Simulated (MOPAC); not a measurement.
**PM6-D3 run of C2H6GeSi (SMILES [SiH3]C#[C][GeH3])**

What is the vertical ionisation energy of C2H6GeSi at PM6-D3? 

The results are computed with MOPAC 23.2.5.

6 further runs of the same task are left out: 6 set aside as unsound or not needed.

### Step 1. The system as given

The species is C2H6GeSi (10 atoms), meant as a singlet with charge 0. SMILES: `[SiH3]C#[C][GeH3]`. The shape was relaxed beforehand at PM6-D3.

Bond lengths: Si1–C2 1.866 Å, C2–C3 1.299 Å, C3–Ge4 1.919 Å, Si1–H5 1.480 Å, Si1–H6 1.480 Å, Si1–H7 1.480 Å, Ge4–H8 1.522 Å, Ge4–H9 1.522 Å, Ge4–H10 1.522 Å. Some angles: Si1–C2–C3 180.0°, C2–C3–Ge4 180.0°, C2–Si1–H5 109.2°, C2–Si1–H6 109.2°, C2–Si1–H7 109.2°, C3–Ge4–H8 106.1°, C3–Ge4–H9 106.1°, C3–Ge4–H10 106.1°, H5–Si1–H6 109.7°, H5–Si1–H7 109.7°.

### Step 2. The harmonic vibrations at PM6-D3

Contents of mol.mop:

```
FORCE THERMO(200,600,200) PM6-D3 AUX(PRECISION=6) THREADS=1
C2H6GeSi charge 0

Si -1.230098 1 1.715528 1 -1.388140 1
C -0.317888 1 0.447352 1 -0.367399 1
C 0.317092 1 -0.436048 1 0.343134 1
Ge 1.255052 1 -1.739984 1 1.392722 1
H -2.047907 1 1.022627 1 -2.409228 1
H -2.108005 1 2.514040 1 -0.503085 1
H -0.249616 1 2.603802 1 -2.052436 1
H 0.754935 1 -3.099024 1 0.924253 1
H 0.895336 1 -1.452416 1 2.843467 1
H 2.734612 1 -1.529626 1 1.103946 1
```

Started as:

```bash
$ mopac mol.mop
```

mol.out:

```text
MOPAC v23.2.5
PM6-D3 CALCULATION RESULTS
[...]
           Empirical Formula: C2 H6 Si Ge  =    10 atoms
      MOLECULAR POINT GROUP   :   C3
[...]
 DIPOLE           X         Y         Z       TOTAL
 POINT-CHG.     0.681    -0.000    -0.000     0.681
 HYBRID         0.810    -0.000     0.000     0.810
 SUM            1.491    -0.000    -0.000     1.491
          GRADIENT NORM =   0.05344
[...]
         ENERGY IS NOT MEANINGFULL. ZERO POINT ENERGY PRINTED
[...]
 FREQUENCY           -14.43         Si 1 -- H  7         +19.1% (-99.9%)      0.0%
[...]
 FREQUENCY           177.72         Si 1 -- C  2         +28.4% (168.8%)      0.0%
[...]
 FREQUENCY          2123.43         Si 1 -- H  5         +66.2% ( 81.9%)     99.6%
[...]
 FREQUENCY          2278.08         Ge 4 -- H  8         +60.6% ( 78.9%)     99.9%
[...]
 FREQUENCY          2371.03         Ge 4 -- H 10         +33.3% ( 55.9%)     99.7%
[...]
 FREQUENCY          3085.42         C  2 -- C  3         +65.6% ( 99.9%)    100.0%
[...]
   TEMP. (K)   PARTITION FUNCTION   H.O.F.    ENTHALPY  HEAT CAPACITY ENTROPY
                                   KCAL/MOL   CAL/MOLE    CAL/K/MOL  CAL/K/MOL
 298.00  VIB.     0.1111D+03                  2666.7762    18.6449    18.3088
         ROT.     0.5592D+05                   888.2803     2.9808    24.7044
         INT.     0.6211D+07                  3555.0565    21.6257    43.0131
         TRA.     0.1445D+28                  1480.4672     4.9680    40.5149
         TOT.                       73.308    5035.5237    26.5937    83.5280
 200.00  VIB.     0.2605D+02                  1144.2113    12.1730    12.1993
         ROT.     0.3075D+05                   596.1613     2.9808    23.5157
[...]
           FORCE CONSTANT IN CARTESIAN COORDINATES (Millidynes/A)
    ATOM   CHEMICAL       X               Y               Z
   NUMBER   SYMBOL  FORCE CONSTANT  FORCE CONSTANT  FORCE CONSTANT
      1      Si        5.213799        4.441754        4.441754
      2       C       35.174547        0.984828        0.984827
      3       C       35.177816        1.005895        1.005894
      4      Ge        3.853441        4.408063        4.408063
      5       H        0.545751        2.308482        0.299842
      6       H        0.545581        0.699511        1.908982
      7       H        0.545557        0.904674        1.703844
      8       H        0.478174        2.890693        0.242492
      9       H        0.478369        0.980510        2.152479
     10       H        0.478374        0.828376        2.304608
[...]
 * JOB ENDED NORMALLY *
[...]
```

It took 0.16 s on 1 thread of Intel Xeon Platinum 8488C (Sapphire Rapids), shared host.

### Step 3. The doublet cation: the energy at PM6-D3

Contents of run.mop:

```
UHF DOUBLET 1SCF DISP CHARGE=1 PM6-D3 THREADS=1 AUX(PRECISION=6)


Si    -1.230098 1     1.715528 1    -1.388140 1
C     -0.317888 1     0.447352 1    -0.367399 1
C      0.317092 1    -0.436048 1     0.343134 1
Ge     1.255052 1    -1.739984 1     1.392722 1
H     -2.047907 1     1.022627 1    -2.409228 1
H     -2.108005 1     2.514040 1    -0.503085 1
H     -0.249616 1     2.603802 1    -2.052436 1
H      0.754935 1    -3.099024 1     0.924253 1
H      0.895336 1    -1.452416 1     2.843467 1
H      2.734612 1    -1.529626 1     1.103946 1
```

Started as:

```bash
$ mopac run.mop
```

run.out (excerpt; [...] marks lines left out):

```text
MOPAC v23.2.5
PM6-D3 CALCULATION RESULTS
[...]
           Empirical Formula: C2 H6 Si Ge  =    10 atoms
      MOLECULAR POINT GROUP   :   C3
[...]
     SCF FIELD WAS ACHIEVED
[...]
     *    WARNING - An energy term is incorrect or missing!
     *    FINAL HEAT OF FORMATION     =    292.18017 KCAL/MOL
     *    SUM OF CONTRIBUTIONS TO HoF =    289.75361 KCAL/MOL
     *                     DIFFERENCE =      2.42656 KCAL/MOL
          TOTAL ENERGY            =       -467.31528 EV
          ELECTRONIC ENERGY       =      -1456.12214 EV
          CORE-CORE REPULSION     =        988.80686 EV
          COSMO AREA              =        153.38 SQUARE ANGSTROMS
          COSMO VOLUME            =        143.61 CUBIC ANGSTROMS
          IONIZATION POTENTIAL    =         15.231270 EV
          ALPHA SOMO LUMO (EV)    =        -15.325 -5.881
          BETA  SOMO LUMO (EV)    =        -15.231 -8.811
          NO. OF ALPHA ELECTRONS  =         11
          NO. OF BETA  ELECTRONS  =         10
[...]
                             CARTESIAN COORDINATES
[...]
              NET ATOMIC CHARGES AND DIPOLE CONTRIBUTIONS
  ATOM NO.   TYPE          CHARGE      No. of ELECS.   s-Pop       p-Pop       d-Pop
    1         Si           0.479253        3.5207     1.19378     1.83760     0.48937
    2          C          -0.040790        4.0408     1.34433     2.69646
    3          C           0.084368        3.9156     1.33419     2.58145
    4         Ge           0.099379        3.9006     1.19465     2.70597
    5          H           0.012365        0.9876     0.98764
    6          H           0.000155        0.9998     0.99985
    7          H          -0.000550        1.0005     1.00055
    8          H           0.129996        0.8700     0.87000
    9          H           0.119609        0.8804     0.88039
   10          H           0.116215        0.8838     0.88379
 DIPOLE           X         Y         Z       TOTAL
 POINT-CHG.    -1.729     2.149    -1.898     3.348
 HYBRID         0.201    -0.332     0.229     0.451
 SUM           -1.528     1.818    -1.669     2.902
[...]
                    (S**2)  =    0.752284
[...]
 * JOB ENDED NORMALLY *
[...]
```

Run time: 0.04 s. Hardware: 1 thread of Intel Xeon Platinum 8488C (Sapphire Rapids), shared host.

### Step 4. What came out

Level: PM6-D3.

```
                                          quantity           value
                  run 2, PM6-D3: heat of formation   73.3 kcal/mol
                      doublet cation: total energy    -17.17352 Eh
        doublet cation: HOMO energy (over α and β)       -15.23 eV
        doublet cation: LUMO energy (over α and β)        -8.81 eV
                 doublet cation: dispersion energy    -6.18 kJ/mol
                 doublet cation: heat of formation  292.2 kcal/mol
                              doublet cation: ⟨S²⟩           0.752
vertical ionisation energy (to the doublet cation)        9.491 eV
```

In words: Removing an electron at fixed nuclei costs 9.49 eV (219 kcal/mol).
